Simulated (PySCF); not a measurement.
# CH₁₀OSi₃: runs on many settings, part 2 of 2

PySCF 2.14.0. Atoms count from 0. Earlier steps stand in the parts before.

## 5. Spin-spin couplings: B3LYP/3-21G

The job: settings as JSON, then the geometry in Å.

```
{"job": {"kind": "j", "xc": "B3LYP", "basis": "3-21G", "scf": {"damp": 0.3}}, "charge": 0, "multiplicity": 1}
C     -2.247398    -0.623283     0.773652
Si    -1.166390     0.191165    -0.568107
O     -0.756094     1.709110    -0.107382
Si     0.927715    -0.746422    -0.809285
Si     2.675793     0.361993     0.231452
H     -3.206692    -0.123027     0.887668
H     -2.452141    -1.661642     0.533976
H     -1.752878    -0.604071     1.741948
H     -2.032497     0.295083    -1.758883
H     -1.407282     2.347712     0.171788
H      1.229021    -0.898438    -2.245522
H      0.883944    -2.148656    -0.347902
H      2.503537     0.421745     1.687882
H      3.988423    -0.259880     0.016152
H      2.808526     1.746601    -0.229350
```

Method: B3LYP/3-21G indirect spin-spin coupling, non-relativistic, gas phase.

Standard output:

```text
damping 0.30 in the first 6 cycles
final grid: 111920 points
cycle   1  E = -982.5328485798  dE = -4.280e-01  |g| = 7.644e-01  |ddm| = 3.263e+00
cycle   2  E = -982.5846318332  dE = -5.178e-02  |g| = 5.743e-01  |ddm| = 1.582e+00
cycle   3  E = -982.6096062550  dE = -2.497e-02  |g| = 4.458e-01  |ddm| = 1.220e+00
cycle   4  E = -982.6215402744  dE = -1.193e-02  |g| = 3.557e-01  |ddm| = 9.739e-01
cycle   5  E = -982.6295248371  dE = -7.985e-03  |g| = 2.888e-01  |ddm| = 8.006e-01
cycle   6  E = -982.6031929005  dE =  2.633e-02  |g| = 4.743e-01  |ddm| = 9.933e-01
cycle   7  E = -982.5531601860  dE =  5.003e-02  |g| = 7.342e-01  |ddm| = 1.417e+00
cycle   8  E = -982.6437311133  dE = -9.057e-02  |g| = 2.531e-02  |ddm| = 7.277e-01
cycle   9  E = -982.6438556722  dE = -1.246e-04  |g| = 9.057e-03  |ddm| = 4.828e-02
cycle  10  E = -982.6438768754  dE = -2.120e-05  |g| = 1.472e-03  |ddm| = 1.038e-02
cycle  11  E = -982.6438774407  dE = -5.653e-07  |g| = 1.894e-04  |ddm| = 2.683e-03
cycle  12  E = -982.6438774541  dE = -1.333e-08  |g| = 4.093e-05  |ddm| = 4.289e-04
cycle  13  E = -982.6438774547  dE = -6.448e-10  |g| = 9.255e-06  |ddm| = 8.716e-05
converged SCF energy = -982.6438774547

Indirect spin-spin couplings (Hz)
  i      j    bonds     total        FC       PSO       DSO        SD
  0 C    1 Si   1    -29.529   -29.843     1.338    -0.094    -0.930
  0 C    2 O    2     -1.052    -1.218     0.149     0.018         -
  0 C    3 Si   2     -3.844    -3.927     0.060     0.011     0.012
  0 C    4 Si   3     -0.032    -0.050    -0.012     0.019     0.011
  0 C    5 H    1     96.434    94.127     1.560     0.747         -
  0 C    6 H    1     94.413    92.110     1.555     0.748         -
  0 C    7 H    1     96.256    93.978     1.516     0.763         -
  0 C    8 H    2      7.556     7.728    -0.042    -0.130         -
  0 C    9 H    3     -0.168    -0.157     0.074    -0.085         -
  0 C   10 H    3      3.234     3.463     0.037    -0.267         -
  0 C   11 H    3      0.259     0.187     0.001     0.071         -
  0 C   14 H    4     -0.152    -0.031     0.032    -0.154         -
  1 Si   2 O    1    -25.244   -21.300    -4.318     0.058     0.316
  1 Si   3 Si   1     55.358    54.367    -1.176     0.055     2.112
  1 Si   4 Si   2     -0.353    -0.171     0.004    -0.008    -0.177
  1 Si   5 H    2      4.715     4.426     0.267     0.072    -0.050
  1 Si   6 H    2      1.982     1.982     0.112     0.050    -0.161
  1 Si   7 H    2      5.393     5.231     0.213     0.049    -0.100
  1 Si   8 H    1   -119.788  -120.345     1.198    -0.449    -0.192
  1 Si   9 H    2      1.217     0.379     0.467     0.520    -0.148
  1 Si  10 H    2     -0.203    -0.328     0.126     0.049    -0.049
  1 Si  11 H    2     -2.594    -2.678     0.087     0.046    -0.049
  1 Si  12 H    3      0.134     0.087    -0.011     0.031     0.027
  1 Si  13 H    3     -5.909    -6.077    -0.027     0.198    -0.003
  1 Si  14 H    3      0.200     0.160    -0.024     0.044     0.020
  2 O    3 Si   2     14.461    14.436    -0.035     0.003     0.057
  2 O    4 Si   3      0.295     0.300    -0.014     0.011    -0.003
  2 O    5 H    3     -0.161    -0.187    -0.022     0.047         -
  2 O    6 H    3     -1.312    -1.676     0.113     0.251         -
  2 O    7 H    3      0.029    -0.019     0.037     0.011         -
  2 O    8 H    2     -2.554    -2.814     0.118     0.142         -
  2 O    9 H    1    -53.885   -42.736   -10.407    -0.742         -
  2 O   10 H    3     -0.984    -1.062    -0.026     0.104         -
  2 O   11 H    3     -5.807    -5.991     0.001     0.183         -
  2 O   13 H    4      0.183     0.066    -0.006     0.123         -
  3 Si   4 Si   1     42.299    41.578    -1.338     0.036     2.023
  3 Si   5 H    3     -5.955    -6.057    -0.081     0.231    -0.048
  3 Si   6 H    3      0.322     0.306    -0.032     0.008     0.040
  3 Si   7 H    3     -0.275    -0.286    -0.028    -0.008     0.046
  3 Si   8 H    2    -11.759   -11.842    -0.030     0.150    -0.038
  3 Si   9 H    3     -7.696    -7.979    -0.125     0.400     0.009
  3 Si  10 H    1   -106.863  -106.196    -0.104    -0.327    -0.237
  3 Si  11 H    1   -105.123  -104.414    -0.145    -0.332    -0.232
  3 Si  12 H    2     -2.337    -2.327    -0.068     0.113    -0.055
  3 Si  13 H    2     -2.252    -2.314    -0.047     0.135    -0.027
  3 Si  14 H    2     -1.654    -1.638    -0.074     0.115    -0.057
  4 Si   5 H    4     -0.300    -0.398    -0.054     0.141     0.011
  4 Si   8 H    3     -2.471    -2.619    -0.047     0.192     0.003
  4 Si   9 H    4      0.326     0.175    -0.075     0.201     0.026
  4 Si  10 H    2      0.471     0.421    -0.023     0.113    -0.040
  4 Si  11 H    2      0.185     0.134    -0.020     0.113    -0.041
  4 Si  12 H    1   -117.176  -116.945     0.232    -0.232    -0.230
  4 Si  13 H    1   -118.566  -118.356     0.238    -0.218    -0.230
  4 Si  14 H    1   -121.351  -121.145     0.271    -0.233    -0.244
  5 H    6 H    2    -14.145   -13.074     1.182    -2.253         -
  5 H    7 H    2    -13.078   -12.039     1.160    -2.199         -
  5 H    8 H    3      1.051     1.066    -0.002    -0.013         -
  5 H    9 H    4      0.393    -0.012    -0.198     0.603         -
  5 H   11 H    4     -0.747    -0.171     0.309    -0.885         -
  5 H   12 H    5     -0.318    -0.051     0.149    -0.417         -
  5 H   14 H    5     -0.531    -0.039     0.174    -0.667         -
  6 H    7 H    2    -14.013   -12.978     1.171    -2.206         -
  6 H    8 H    3     -0.652    -0.386     0.108    -0.375         -
  6 H    9 H    4     -1.483    -0.309     0.468    -1.642         -
  6 H   10 H    4     -0.725    -0.202     0.089    -0.611         -
  6 H   11 H    4      0.754     0.147    -0.186     0.792         -
  6 H   12 H    5     -0.202    -0.007     0.097    -0.292         -
  6 H   13 H    5     -0.448     0.067     0.120    -0.635         -
  6 H   14 H    5     -0.606    -0.006     0.177    -0.778         -
  7 H    8 H    3      5.552     7.210     0.509    -2.167         -
  7 H    9 H    4     -0.242     0.001     0.095    -0.339         -
  7 H   10 H    4     -1.063    -0.095     0.200    -1.168         -
  7 H   11 H    4      0.324     0.019    -0.086     0.391         -
  7 H   12 H    5      0.520     0.008    -0.176     0.687         -
  7 H   13 H    5     -0.490    -0.037     0.055    -0.509         -
  7 H   14 H    5     -0.295     0.012     0.046    -0.353         -
  8 H    9 H    3     -1.823    -0.959     0.167    -1.031         -
  8 H   10 H    3      0.524     0.444    -0.047     0.127         -
  8 H   11 H    3      0.641     1.539     0.123    -1.021         -
  8 H   12 H    4     -1.103    -0.217     0.166    -1.051         -
  8 H   13 H    4      0.268     1.107     0.152    -0.991         -
  8 H   14 H    4     -0.720    -0.203     0.103    -0.620         -
  9 H   10 H    4     -1.198     0.148     0.368    -1.714         -
  9 H   11 H    4      0.700     2.158     0.364    -1.822         -
  9 H   12 H    5     -0.412     0.036     0.176    -0.625         -
  9 H   13 H    5     -1.068    -0.006     0.254    -1.316         -
  9 H   14 H    5     -0.418    -0.026     0.194    -0.586         -
 10 H   11 H    2     -9.438    -8.548     0.166    -1.056         -
 10 H   12 H    3      9.097    10.682     0.206    -1.791         -
 10 H   13 H    3      0.404     0.639     0.033    -0.268         -
 10 H   14 H    3     -0.117     0.226     0.046    -0.388         -
 11 H   12 H    3      0.037     0.325     0.032    -0.321         -
 11 H   13 H    3      0.078     0.351     0.036    -0.309         -
 11 H   14 H    3      8.606    10.192     0.204    -1.790         -
 12 H   13 H    2     -4.978    -3.578     0.201    -1.601         -
 12 H   14 H    2     -6.465    -5.029     0.190    -1.626         -
 13 H   14 H    2     -4.592    -3.165     0.203    -1.630         -
```

It took 21 s on 1 thread of Intel Xeon Platinum 8488C, shared host.

This basis has no tight s functions, so the Fermi-contact terms are rough.

Beyond four bonds or across contacts, the largest of 1 Hz or more: H9–H13 -1.1 Hz.

Couplings of 1 Hz or more over one to four bonds, nine at most for each number, with means over like pairs (isotopes 13C, 1H, 17O, 29Si):

| pair | bonds | J (Hz) | Fermi contact (Hz) | dihedral (°) |
| --- | --- | --- | --- | --- |
| Si1–H8 | 1 | -119.8 | -120.3 | – |
| Si4–H12 | 1 | -119.0 | -118.8 | – |
| Si3–H10 | 1 | -106.9 | -106.2 | – |
| Si3–H11 | 1 | -105.1 | -104.4 | – |
| C0–H5 | 1 | 95.7 | 93.4 | – |
| Si1–Si3 | 1 | 55.4 | 54.4 | – |
| O2–H9 | 1 | -53.9 | -42.7 | – |
| Si3–Si4 | 1 | 42.3 | 41.6 | – |
| C0–Si1 | 1 | -29.5 | -29.8 | – |
| O2–Si3 | 2 | 14.5 | 14.4 | – |
| H5–H6 | 2 | -13.7 | -12.7 | – |
| Si3–H8 | 2 | -11.8 | -11.8 | – |
| H10–H11 | 2 | -9.4 | -8.5 | – |
| C0–H8 | 2 | 7.6 | 7.7 | – |
| H12–H13 | 2 | -5.3 | -3.9 | – |
| Si1–H5 | 2 | 4.0 | 3.9 | – |
| C0–Si3 | 2 | -3.8 | -3.9 | – |
| Si1–H11 | 2 | -2.6 | -2.7 | – |
| Si3–H9 | 3 | -7.7 | -8.0 | -173 |
| O2–H11 | 3 | -5.8 | -6.0 | 143 |
| C0–H10 | 3 | 3.2 | 3.5 | 136 |
| H10–H12 | 3 | 3.1 | 3.8 | – |
| H11–H12 | 3 | 2.9 | 3.6 | – |
| Si4–H8 | 3 | -2.5 | -2.6 | 135 |
| H5–H8 | 3 | 2.0 | 2.6 | – |
| Si3–H5 | 3 | -2.0 | -2.0 | – |
| Si1–H12 | 3 | -1.9 | -1.9 | – |
| H9–H10 | 4 | -1.2 | 0.1 | – |

Means hide unlike values in this fixed geometry: H10–H12 from -0.1 to 9.1 Hz; H11–H12 from 0.0 to 8.6 Hz; H5–H8 from -0.7 to 5.6 Hz. They hold only if the pairs exchange fast.

The spin-dipole term was solved for some atoms only; pairs without it lack that part.

The response was solved for the nuclei of C, H, Si alone, so couplings that need other nuclei can be missing.

Quadrupole couplings from the field gradients of the same density:

| atom | isotope | eQq/h (MHz) | η |
| --- | --- | --- | --- |
| O2 | 17O | -9.330 | 0.49 |

Joined with the shifts from before (WP04/pcSseg-1, unscaled), the couplings predict the line list below for 400 MHz.

¹H NMR δ 4.95 (q, J = 2.0 Hz, 1H), 3.07 (t, J = 3.0 Hz, 3H), 2.85 (dq, J = 9.4, 3.1 Hz, 1H), 2.62 (dq, J = 9.4, 2.9 Hz, 1H), 0.91 (br s, 1H), 0.30 (d, J = 2.0 Hz, 3H).

## 6. Spin-spin couplings: PBE0/cc-pVDZ in dimethylsulfoxide

Settings changed since step 5:

```diff
@@ -1,2 +1,2 @@
-{"job": {"kind": "j", "xc": "B3LYP", "basis": "3-21G", "scf": {"damp": 0.3}}, "charge": 0, "multiplicity": 1}
+{"job": {"kind": "j", "xc": "PBE0", "basis": "cc-pVDZ", "solvent": "dimethylsulfoxide", "scf": {"aux": "def2-universal-jkfit"}}, "charge": 0, "multiplicity": 1}
 C     -2.247398    -0.623283     0.773652
```

With the program's defaults for keys left out, this is: PBE0/cc-pVDZ indirect spin-spin coupling, non-relativistic, IEF-PCM dimethylsulfoxide.

Standard output:

```text
final grid: 111920 points
cycle   1  E = -987.2526354027  dE =  1.481e-01  |g| = 7.201e-01  |ddm| = 6.629e+00
cycle   2  E = -987.1427670822  dE =  1.099e-01  |g| = 1.040e+00  |ddm| = 2.560e+00
cycle   3  E = -987.3531394401  dE = -2.104e-01  |g| = 8.332e-02  |ddm| = 1.531e+00
cycle   4  E = -987.3544470616  dE = -1.308e-03  |g| = 3.521e-02  |ddm| = 1.824e-01
cycle   5  E = -987.3547747126  dE = -3.277e-04  |g| = 3.197e-03  |ddm| = 6.710e-02
cycle   6  E = -987.3547774945  dE = -2.782e-06  |g| = 4.507e-04  |ddm| = 8.453e-03
cycle   7  E = -987.3547775692  dE = -7.468e-08  |g| = 1.612e-04  |ddm| = 2.098e-03
cycle   8  E = -987.3547775798  dE = -1.067e-08  |g| = 2.164e-05  |ddm| = 6.602e-04
cycle   9  E = -987.3547775800  dE = -1.623e-10  |g| = 7.461e-06  |ddm| = 9.469e-05
converged SCF energy = -987.3547775800

Indirect spin-spin couplings (Hz)
  i      j    bonds     total        FC       PSO       DSO        SD
  0 C    1 Si   1    -52.298   -52.920     1.864    -0.095    -1.148
  0 C    2 O    2     -1.151    -1.315     0.144     0.020         -
  0 C    3 Si   2     -5.351    -5.460     0.065     0.011     0.034
  0 C    4 Si   3     -0.030    -0.047    -0.016     0.019     0.013
  0 C    5 H    1    126.545   124.577     1.299     0.669         -
  0 C    6 H    1    120.695   118.666     1.357     0.671         -
  0 C    7 H    1    122.830   120.824     1.316     0.690         -
  0 C    8 H    2      7.131     7.360    -0.089    -0.140         -
  0 C    9 H    3     -0.022    -0.015     0.088    -0.095         -
  0 C   10 H    3      3.075     3.295     0.051    -0.271         -
  0 C   11 H    3      0.118     0.060    -0.011     0.070         -
  1 Si   2 O    1    -15.076   -10.933    -4.651     0.053     0.455
  1 Si   3 Si   1     99.470    97.951    -0.863     0.054     2.329
  1 Si   4 Si   2      0.743     0.925     0.025    -0.008    -0.198
  1 Si   5 H    2      5.833     5.578     0.276     0.080    -0.101
  1 Si   6 H    2      3.548     3.571     0.130     0.059    -0.211
  1 Si   7 H    2      6.873     6.695     0.270     0.057    -0.148
  1 Si   8 H    1   -180.893  -181.271     1.076    -0.399    -0.298
  1 Si   9 H    2      1.831     1.090     0.323     0.558    -0.140
  1 Si  10 H    2      0.011    -0.017     0.059     0.058    -0.089
  1 Si  11 H    2     -2.787    -2.794     0.043     0.054    -0.090
  1 Si  12 H    3      0.520     0.462     0.001     0.034     0.024
  1 Si  13 H    3     -6.919    -7.054    -0.056     0.202    -0.011
  1 Si  14 H    3      0.631     0.587    -0.021     0.046     0.018
  2 O    3 Si   2     13.967    13.928    -0.015     0.004     0.050
  2 O    4 Si   3      0.501     0.514    -0.023     0.013    -0.002
  2 O    5 H    3     -0.261    -0.262    -0.060     0.060         -
  2 O    6 H    3     -1.857    -2.134     0.017     0.260         -
  2 O    7 H    3      0.061     0.035     0.007     0.019         -
  2 O    8 H    2     -2.986    -3.123    -0.027     0.163         -
  2 O    9 H    1    -88.617   -77.188   -10.924    -0.505         -
  2 O   10 H    3     -1.139    -1.212    -0.031     0.104         -
  2 O   11 H    3     -5.472    -5.634    -0.023     0.185         -
  2 O   13 H    4      0.303     0.203    -0.022     0.122         -
  2 O   14 H    4     -0.191    -0.149     0.075    -0.117         -
  3 Si   4 Si   1     77.070    76.169    -1.382     0.035     2.248
  3 Si   5 H    3     -7.242    -7.299    -0.125     0.234    -0.051
  3 Si   6 H    3      0.592     0.575    -0.029     0.010     0.035
  3 Si   7 H    3     -0.219    -0.246    -0.011    -0.006     0.044
  3 Si   8 H    2    -16.244   -16.338     0.002     0.160    -0.069
  3 Si   9 H    3     -8.733    -8.874    -0.267     0.412    -0.004
  3 Si  10 H    1   -156.969  -156.693     0.274    -0.281    -0.270
  3 Si  11 H    1   -156.937  -156.676     0.289    -0.284    -0.267
  3 Si  12 H    2     -3.250    -3.297     0.005     0.121    -0.080
  3 Si  13 H    2     -2.158    -2.275     0.021     0.144    -0.048
  3 Si  14 H    2     -2.852    -2.887    -0.007     0.123    -0.082
  4 Si   5 H    4     -0.452    -0.526    -0.081     0.143     0.013
  4 Si   6 H    4     -0.153    -0.214    -0.052     0.110     0.003
  4 Si   8 H    3     -2.733    -2.878    -0.061     0.197     0.009
  4 Si   9 H    4      0.395     0.322    -0.158     0.207     0.024
  4 Si  10 H    2      0.228     0.158     0.019     0.121    -0.070
  4 Si  11 H    2     -0.272    -0.343     0.021     0.121    -0.070
  4 Si  12 H    1   -171.489  -171.500     0.517    -0.184    -0.321
  4 Si  13 H    1   -175.424  -175.432     0.501    -0.168    -0.324
  4 Si  14 H    1   -174.172  -174.180     0.528    -0.187    -0.333
  5 H    6 H    2    -12.810   -12.732     2.364    -2.442         -
  5 H    7 H    2    -11.873   -11.811     2.321    -2.383         -
  5 H    8 H    3      1.072     1.031     0.100    -0.059         -
  5 H    9 H    4      0.283     0.045    -0.343     0.581         -
  5 H   10 H    4      0.436     1.125     0.503    -1.192         -
  5 H   11 H    4     -0.398    -0.073     0.585    -0.910         -
  5 H   12 H    5     -0.209    -0.068     0.285    -0.426         -
  5 H   14 H    5     -0.396    -0.050     0.333    -0.679         -
  6 H    7 H    2    -12.584   -12.545     2.350    -2.389         -
  6 H    8 H    3     -0.683    -0.536     0.282    -0.429         -
  6 H    9 H    4     -1.045    -0.315     0.966    -1.695         -
  6 H   10 H    4     -0.672    -0.211     0.172    -0.632         -
  6 H   11 H    4      0.688     0.205    -0.307     0.790         -
  6 H   13 H    5     -0.381     0.043     0.224    -0.648         -
  6 H   14 H    5     -0.466    -0.002     0.329    -0.793         -
  7 H    8 H    3      5.299     6.533     0.994    -2.228         -
  7 H   10 H    4     -0.875    -0.063     0.382    -1.195         -
  7 H   11 H    4      0.299     0.027    -0.107     0.379         -
  7 H   12 H    5      0.369     0.013    -0.342     0.698         -
  7 H   13 H    5     -0.469    -0.052     0.104    -0.521         -
  7 H   14 H    5     -0.258     0.011     0.093    -0.363         -
  8 H    9 H    3     -1.168    -0.625     0.602    -1.145         -
  8 H   10 H    3      0.224     0.147    -0.008     0.085         -
  8 H   11 H    3      0.387     1.187     0.270    -1.070         -
  8 H   12 H    4     -0.933    -0.183     0.327    -1.078         -
  8 H   13 H    4      0.507     1.232     0.291    -1.016         -
  8 H   14 H    4     -0.685    -0.259     0.216    -0.641         -
  9 H   10 H    4     -0.724     0.135     0.910    -1.770         -
  9 H   11 H    4      1.120     2.135     0.861    -1.875         -
  9 H   13 H    5     -0.900    -0.156     0.608    -1.352         -
 10 H   11 H    2    -10.781   -10.055     0.470    -1.195         -
 10 H   12 H    3      8.320     9.730     0.431    -1.841         -
 10 H   13 H    3      0.073     0.261     0.121    -0.309         -
 10 H   14 H    3     -0.678    -0.389     0.141    -0.430         -
 11 H   12 H    3     -0.507    -0.266     0.121    -0.362         -
 11 H   13 H    3     -0.263    -0.039     0.126    -0.350         -
 11 H   14 H    3      7.801     9.214     0.426    -1.839         -
 12 H   13 H    2     -6.071    -4.889     0.570    -1.752         -
 12 H   14 H    2     -6.900    -5.674     0.548    -1.774         -
 13 H   14 H    2     -5.633    -4.426     0.572    -1.778         -
```

It took 40 s on 1 thread of Intel Xeon Platinum 8488C, shared host; peak memory 0.91 GiB.

This basis has no tight s functions, so the Fermi-contact terms are rough.

This run: J(Si1,H8) -180.9 Hz, J(Si4,H12) -173.7 Hz, J(Si3,H10) -157.0 Hz (means over like pairs).

## 7. Comparing the runs: spin-spin couplings

Couplings (Hz), each a mean over the pairs like the one named, with basis size and wall time:

| run | Si1–H8 | Si4–H12 | Si3–H10 | Si3–H11 | C0–H5 | Si1–Si3 | O2–H9 | functions | time |
| --- | --- | --- | --- | --- | --- | --- | --- | --- | --- |
| B3LYP/3-21G | -119.8 | -119.0 | -106.9 | -105.1 | 95.7 | 55.4 | -53.9 | 77 | 21 s |
| PBE0/cc-pVDZ in dimethylsulfoxide | -180.9 | -173.7 | -157.0 | -156.9 | 123.4 | 99.5 | -88.6 | 132 | 40 s |

## 8. Summary of results

This closing draws on all 2 parts.

| quantity | value |
| --- | --- |
| ¹³C shifts against TMS (WP04/pcSseg-1) | 4.3 ppm |
| ¹H shifts against TMS (WP04/pcSseg-1, means over atoms taken as alike) | 4.95, 3.07, 2.85, 2.62, 0.91, 0.30 ppm |
| ²⁹Si shifts against TMS (WP04/pcSseg-1) | -4.9, -98.5, -106.8 ppm |
| ¹⁷O shifts against H2O (WP04/pcSseg-1) | 13.4 ppm |
| potential on the surface of density 0.002 e/bohr³, 1st and 99th percentile | -1.21 V and 1.99 V |
| lowest singlet (B97-D/def2-SVP) | 5.82 eV (213 nm), f = 0.003 |
| largest coupling of the table (B3LYP/3-21G) | ¹J(Si,H) Si1–H8, -119.8 Hz |
| range of J(Si1,H8), mean over like pairs | -180.9 to -119.8 Hz |
| property runs in this session | 5, of which 0 failed and 1 gave unsound results |

What this shows: Single values in the summary come from the first sound run of each kind (WP04/pcSseg-1; B97-D/def2-SVP; B3LYP/3-21G), which need not be the best level. At WP04/pcSseg-1: Shielding is most anisotropic at Si1 (span 103 ppm, paramagnetic term -543 ppm). By nearest atom (WP04/pcSseg-1), the HOMO sits on Si3 28 %; Si1 22 % and the LUMO on Si1, Si3 about 20 % each; Si4 12 %. The lowest singlet, at 5.82 eV, is HOMO→LUMO 0.79, HOMO−1→LUMO 0.21 and is weak. The basis of B3LYP/3-21G has no polarisation functions, so its couplings are far from converged. In the run at B3LYP/3-21G, the largest coupling of the table is Si1–H8, -119.8 Hz, of which the Fermi-contact term gives -120.3 Hz. Couplings across rotatable bonds belong to this one conformer; where others are populated, the observed values are averages. The coupling Si1–H8, as a mean over pairs of its kind, runs from -180.9 Hz (PBE0/cc-pVDZ in dimethylsulfoxide) to -119.8 Hz (B3LYP/3-21G). Couplings from bases without tight functions are rough.
